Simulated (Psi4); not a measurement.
# wB97M-V/def2-SVPD (core potential) run of CH4FSb (SMILES [CH3][SbH][F]), part 2 of 2

Psi4 1.11.

## Step 3: The doublet anion, same level

Input file calc.dat:

```
memory 1600 mb

molecule mol {
  -1 2
  C
  Sb 1 r2
  F 2 r3 1 a3
  H 1 r4 2 a4 3 d4
  H 1 r5 4 a5 2 d5
  H 1 r6 5 a6 4 d6
  H 2 r7 3 a7 5 d7

  r2 = 2.142853
  r3 = 1.925912
  a3 = 94.15337
  r4 = 1.08952
  a4 = 109.7639
  d4 = 81.36152
  r5 = 1.089439
  a5 = 109.9926
  d5 = 119.58496
  r6 = 1.091907
  a6 = 109.57232
  d6 = -120.12013
  r7 = 1.7198
  a7 = 93.84061
  d7 = -78.64535
  symmetry c1
  no_reorient
  no_com
}

set basis def2-SVPD
set reference uks
set puream true
set e_convergence 1e-09
set d_convergence 1e-08
set scf_type pk
set dft_radial_points 99
set dft_spherical_points 590
set maxiter 200

result = energy("wb97m-v")
```

Run with:

```
$ psi4 -i calc.dat -o calc.out -n 1
```

calc.out:

```text
Psi4 1.11 release

   => Loading Basis Set <=

    Name: DEF2-SVPD
    Role: ORBITAL
    Keyword: BASIS

    !!!  WARNING: ECP capability is in beta. Please check occupations closely.  !!!

         ---------------------------------------------------------
                                   SCF
                              UKS Reference
                        1 Threads,   1525 MiB Core
         ---------------------------------------------------------

  ==> Geometry <==

    Molecular point group: c1
    Full point group: C1

    Geometry (in Angstrom), charge = -1, multiplicity = 2:

       Center              X                  Y                   Z               Mass
    ------------   -----------------  -----------------  -----------------  -----------------
         C           -0.011136975104     0.233227229089    -1.946911958365    12.000000000000
         SB          -0.011136975104     0.233227229089     0.195941041635   120.903812000000
         F           -0.011136975104    -1.687626847647     0.335428129323    18.998403162730
         H           -1.024845976941     0.079221704354    -2.315327740253     1.007825032230
         H            0.638125872410    -0.568660097570    -2.296643004891     1.007825032230
         H            0.362807521273     1.192053311002    -2.311711841756     1.007825032230
         H            1.702508702957     0.354540240774     0.276026516355     1.007825032230

  Running in c1 symmetry.

  Rotational constants: A =      0.29126  B =      0.20343  C =      0.12801 [cm^-1]
  Rotational constants: A =   8731.69369  B =   6098.60144  C =   3837.71184 [MHz]
  Nuclear repulsion =  138.400227931377259

  Charge       = -1
  Multiplicity = 2
  Electrons    = 43
  Nalpha       = 22
  Nbeta        = 21

  ==> Algorithm <==

  SCF Algorithm Type is PK.
  DIIS enabled.
  MOM disabled.
  Fractional occupation disabled.
  Guess Type is SAD.
  Energy threshold   = 1.00e-09
  Density threshold  = 1.00e-08
  Integral threshold = 1.00e-12

  ==> Primary Basis <==

  Basis Set: DEF2-SVPD
    Blend: DEF2-SVPD
    Number of shells: 45
    Number of basis functions: 107
    Number of Cartesian functions: 114
    Spherical Harmonics?: true
    Max angular momentum: 2

  Core potential: DEF2-SVPD
    Number of shells: 4
    Number of ECP primitives: 18
    Number of ECP core electrons: 28
    Max angular momentum: 3

  ==> DFT Potential <==

   => LibXC <=

    Version 7.1.2

   => Composite Functional: WB97M-V <=

    wB97M-V Hyb-GGA Exchange-Correlation Functional

    Deriv               =              1
    GGA                 =           TRUE
    Meta                =           TRUE

    Exchange Hybrid     =           TRUE
    MP2 Hybrid          =          FALSE

   => Exchange-Correlation Functionals <=

    1.0000   wB97M-V exchange-correlation functional

   => Exact (HF) Exchange <=

    0.8500            HF,LR [omega = 0.3000]
    0.1500               HF

   => LibXC Density Thresholds  <==

    XC_HYB_MGGA_XC_WB97M_V:  1.00E-13

   => VV10 Non-Local Parameters <=

    VV10 B              =     6.0000E+00
    VV10 C              =     1.0000E-02

   => Molecular Quadrature <=

    Radial Scheme          =       TREUTLER
    Pruning Scheme         =           NONE
    Nuclear Scheme         =       TREUTLER

    Blocking Scheme        =         OCTREE
    BS radius alpha        =              1
    Pruning alpha          =              1
    Radial Points          =             99
    Spherical Points       =            590
    Total Points           =         390646
    Total Blocks           =           2842
    Max Points             =            256
    Max Functions          =            107
    Weights Tolerance      =       1.00E-15

  ==> Integral Setup <==

  Using in-core PK algorithm.
   Calculation information:
      Number of atoms:                   7
      Number of AO shells:              45
      Number of primitives:             78
      Number of atomic orbitals:       114
      Number of basis functions:       107

      Integral cutoff                 1.00e-12
      Number of threads:                 1

  Performing in-core PK
  Using 50086593 doubles for integral storage.
  We computed 526047 shell quartets total.
  Whereas there are 536130 unique shell quartets.

  Computing range-separated integrals for PK
  We computed 526047 wK shell quartets total.
  Whereas there are 536130 wK unique shell quartets.

  ==> DiskJK: Disk-Based J/K Matrices <==

    J tasked:                  Yes
    K tasked:                  Yes
    wK tasked:                 Yes
    Omega:               3.000E-01
    Memory [MiB]:             1000
    Schwarz Cutoff:          1E-12

  Cached 5.3% of DFT collocation blocks in 0.142 [GiB].

  Minimum eigenvalue in the overlap matrix is 6.3493036559E-04.
  Reciprocal condition number of the overlap matrix is 7.9253904604E-05.
    Using symmetric orthogonalization.

  ==> Pre-Iterations <==

  SCF Guess: Superposition of Atomic Densities via on-the-fly atomic UHF (no occupation information).

   -------------------------
    Irrep   Nso     Nmo
   -------------------------
     A        107     107
   -------------------------
    Total     107     107
   -------------------------

  ==> Iterations <==

                        Total Energy        Delta E     RMS |[F,P]|

   @UKS iter SAD:  -378.25585767888742   -3.78256e+02   0.00000e+00
   @UKS iter   1:  -379.94741475304500   -1.69156e+00   8.28307e-03 DIIS/ADIIS
   @UKS iter   2:  -380.07889113047236   -1.31476e-01   8.19537e-03 DIIS/ADIIS
   @UKS iter   3:  -380.38193552668412   -3.03044e-01   1.59927e-03 DIIS/ADIIS
   @UKS iter   4:  -380.39180805564393   -9.87253e-03   3.45843e-04 DIIS/ADIIS
   @UKS iter   5:  -380.39265107668496   -8.43021e-04   1.25737e-04 DIIS/ADIIS
   @UKS iter   6:  -380.39280910640264   -1.58030e-04   3.63739e-05 DIIS
   @UKS iter   7:  -380.39285663297687   -4.75266e-05   1.36904e-05 DIIS
   @UKS iter   8:  -380.39287279342614   -1.61604e-05   8.51482e-06 DIIS
   @UKS iter   9:  -380.39288029405907   -7.50063e-06   5.82292e-06 DIIS
   @UKS iter  10:  -380.39288749482205   -7.20076e-06   4.11469e-06 DIIS
   @UKS iter  11:  -380.39289183982578   -4.34500e-06   2.61935e-06 DIIS
   @UKS iter  12:  -380.39289399512330   -2.15530e-06   1.20481e-06 DIIS
   @UKS iter  13:  -380.39289428825816   -2.93135e-07   5.41644e-07 DIIS
   @UKS iter  14:  -380.39289432151435   -3.32562e-08   2.27084e-07 DIIS
   @UKS iter  15:  -380.39289432693715   -5.42281e-09   1.09866e-07 DIIS
   @UKS iter  16:  -380.39289432835602   -1.41887e-09   5.68321e-08 DIIS
   @UKS iter  17:  -380.39289432882418   -4.68162e-10   3.13082e-08 DIIS
   @UKS iter  18:  -380.39289432898562   -1.61435e-10   1.72235e-08 DIIS
   @UKS iter  19:  -380.39289432901188   -2.62617e-11   6.08679e-09 DIIS
  Energy and wave function converged.

  ==> Post-Iterations <==

   Electrons on quadrature grid:
      Nalpha   =   21.9999973898 ; deviation = -2.610e-06
      Nbeta    =   20.9999973097 ; deviation = -2.690e-06
      Ntotal   =   42.9999946995 ; deviation = -5.300e-06

   @Spin Contamination Metric:   2.319376690E-03
   @S^2 Expected:                7.500000000E-01
   @S^2 Observed:                7.523193767E-01
   @S   Expected:                5.000000000E-01
   @S   Observed:                5.000000000E-01

    Orbital Energies [Eh]
    ---------------------

    Alpha Occupied:

       1A    -24.647713     2A    -10.180094     3A     -5.660756
       4A     -3.878057     5A     -3.876694     6A     -3.872842
       7A     -1.217171     8A     -1.209102     9A     -1.207198
      10A     -1.205020    11A     -1.203578    12A     -1.016239
      13A     -0.637431    14A     -0.461974    15A     -0.346086
      16A     -0.343135    17A     -0.308361    18A     -0.295382
      19A     -0.285403    20A     -0.208706    21A     -0.141600
      22A      0.025820

    Alpha Virtual:

      23A      0.202922    24A      0.222864    25A      0.260960
      26A      0.292213    27A      0.298302    28A      0.303753
      29A      0.316022    30A      0.328556    31A      0.357714
      32A      0.359756    33A      0.368749    34A      0.381003
      35A      0.392192    36A      0.400948    37A      0.409623
      38A      0.424847    39A      0.452777    40A      0.473977
      41A      0.489152    42A      0.511590    43A      0.519806
      44A      0.532088    45A      0.542595    46A      0.558906
      47A      0.563152    48A      0.581055    49A      0.586411
      50A      0.621301    51A      0.627563    52A      0.643441
      53A      0.646069    54A      0.672868    55A      0.687448
      56A      0.755812    57A      0.779503    58A      0.789236
      59A      0.814146    60A      0.833569    61A      0.864228
      62A      0.906570    63A      0.941294    64A      0.960069
      65A      0.997035    66A      1.006773    67A      1.051548
      68A      1.083344    69A      1.116622    70A      1.148072
      71A      1.156212    72A      1.207009    73A      1.221770
      74A      1.262801    75A      1.266131    76A      1.292845
      77A      1.371611    78A      1.724825    79A      1.754895
      80A      1.815262    81A      1.890988    82A      1.914711
      83A      1.969438    84A      1.971530    85A      2.078995
      86A      2.081250    87A      2.119375    88A      2.164585
      89A      2.205115    90A      2.259349    91A      2.293907
      92A      2.321915    93A      2.534304    94A      2.755981
      95A      2.760914    96A      3.017956    97A      3.276909
      98A      3.280077    99A      3.695765   100A      3.701045
     101A      3.723457   102A      3.733603   103A      3.764372
     104A     19.479347   105A     19.731319   106A     20.044367
     107A     55.343187

    Beta Occupied:

       1A    -24.643648     2A    -10.180020     3A     -5.659232
       4A     -3.877298     5A     -3.873642     6A     -3.872135
       7A     -1.213175     8A     -1.207170     9A     -1.205402
      10A     -1.203397    11A     -1.201026    12A     -1.007733
      13A     -0.635297    14A     -0.449668    15A     -0.344262
      16A     -0.339428    17A     -0.292556    18A     -0.289658
      19A     -0.276728    20A     -0.205065    21A     -0.129174

    Beta Virtual:

      22A      0.200148    23A      0.214605    24A      0.235793
      25A      0.261162    26A      0.289531    27A      0.295331
      28A      0.303140    29A      0.314689    30A      0.324534
      31A      0.357795    32A      0.361991    33A      0.366684
      34A      0.379857    35A      0.393151    36A      0.399324
      37A      0.411018    38A      0.428689    39A      0.449746
      40A      0.471448    41A      0.493644    42A      0.509476
      43A      0.518852    44A      0.532104    45A      0.541704
      46A      0.557906    47A      0.563285    48A      0.581119
      49A      0.585255    50A      0.621674    51A      0.628040
      52A      0.646007    53A      0.653560    54A      0.671948
      55A      0.689445    56A      0.764675    57A      0.783278
      58A      0.795895    59A      0.823480    60A      0.840386
      61A      0.867763    62A      0.910656    63A      0.944965
      64A      0.962626    65A      1.006874    66A      1.017419
      67A      1.056869    68A      1.088147    69A      1.122039
      70A      1.150465    71A      1.163705    72A      1.210575
      73A      1.223157    74A      1.263139    75A      1.270592
      76A      1.295500    77A      1.373294    78A      1.728956
      79A      1.757354    80A      1.815848    81A      1.893079
      82A      1.915906    83A      1.971408    84A      1.976588
      85A      2.080625    86A      2.084404    87A      2.122769
      88A      2.165875    89A      2.210263    90A      2.263597
      91A      2.296781    92A      2.325862    93A      2.535059
      94A      2.756345    95A      2.761408    96A      3.018959
      97A      3.277989    98A      3.280533    99A      3.699690
     100A      3.705343   101A      3.729830   102A      3.739937
     103A      3.769752   104A     19.480826   105A     19.732993
     106A     20.048828   107A     55.343846

    Final Occupation by Irrep:
              A
    DOCC [    21 ]
    SOCC [     1 ]
    NA   [    22 ]
    NB   [    21 ]

  @UKS Final Energy:  -380.39289432901188

   => Energetics <=

    Nuclear Repulsion Energy =            138.4002279313772590
    One-Electron Energy =                -897.5297538603875864
    Two-Electron Energy =                 404.5910286509192133
    DFT Exchange-Correlation Energy =     -26.0197923348047908
    Empirical Dispersion Energy =           0.0000000000000000
    VV10 Nonlocal Energy =                  0.1653952838840264
    Total Energy =                       -380.3928943290118809

  UHF NO Occupations:
  HONO-2 :   20  A 1.9998718
  HONO-1 :   21  A 1.9991798
  HONO-0 :   22  A 1.0000000
  LUNO+0 :   23  A 0.0008202
  LUNO+1 :   24  A 0.0001282
  LUNO+2 :   25  A 0.0001053
  LUNO+3 :   26  A 0.0000335

Computation Completed

Properties will be evaluated at   0.000000,   0.000000,   0.000000 [a0]

Properties computed using the SCF density matrix

 Multipole Moments:

 ------------------------------------------------------------------------------------
     Multipole            Electronic (a.u.)      Nuclear  (a.u.)        Total (a.u.)
 ------------------------------------------------------------------------------------

 L = 1.  Multiply by 2.5417464519 to convert [e a0] to [Debye]
 Dipole X            :         -2.4946095            2.3723453           -0.1222642
 Dipole Y            :         14.2789571          -13.9233071            0.3556500
 Dipole Z            :         20.0031077          -20.4159032           -0.4127955
 Magnitude           :                                                    0.5584224

 ------------------------------------------------------------------------------------

	total time  =        200 seconds =       3.33 minutes

    Psi4 run time: 0:03:19.77
```

Run time: 3.4 min. Hardware: 1 thread of Intel Xeon 6975P-C (Granite Rapids), shared host; peak memory 0.77 GiB.

## Step 4: Outcome

The summary covers parts 1 to 2.

At wB97M-V/def2-SVPD (core potential):

| quantity | value |
| --- | --- |
| singlet CH4FSb: total energy | -380.41662 Eh |
| singlet CH4FSb: dipole moment | 2.81 D |
| singlet CH4FSb: HOMO energy | -9.52 eV |
| singlet CH4FSb: LUMO energy | 0.57 eV |
| singlet CH4FSb: HOMO–LUMO gap | 10.09 eV |
| doublet anion: total energy | -380.39289 Eh |
| doublet anion: HOMO energy (highest over α and β) | 0.70 eV |
| doublet anion: LUMO energy (lowest over α and β) | 5.45 eV |
| doublet anion: ⟨S²⟩ | 0.752 |
| vertical electron affinity (to the doublet anion) | -0.646 eV |

In words: The anion lies 0.65 eV (14.9 kcal/mol) above the neutral: the electron isn't bound at this level, and such a value depends on the basis. The HOMO (doublet anion) lies at positive energy, 0.70 eV; only total energies tell whether the electron is bound.
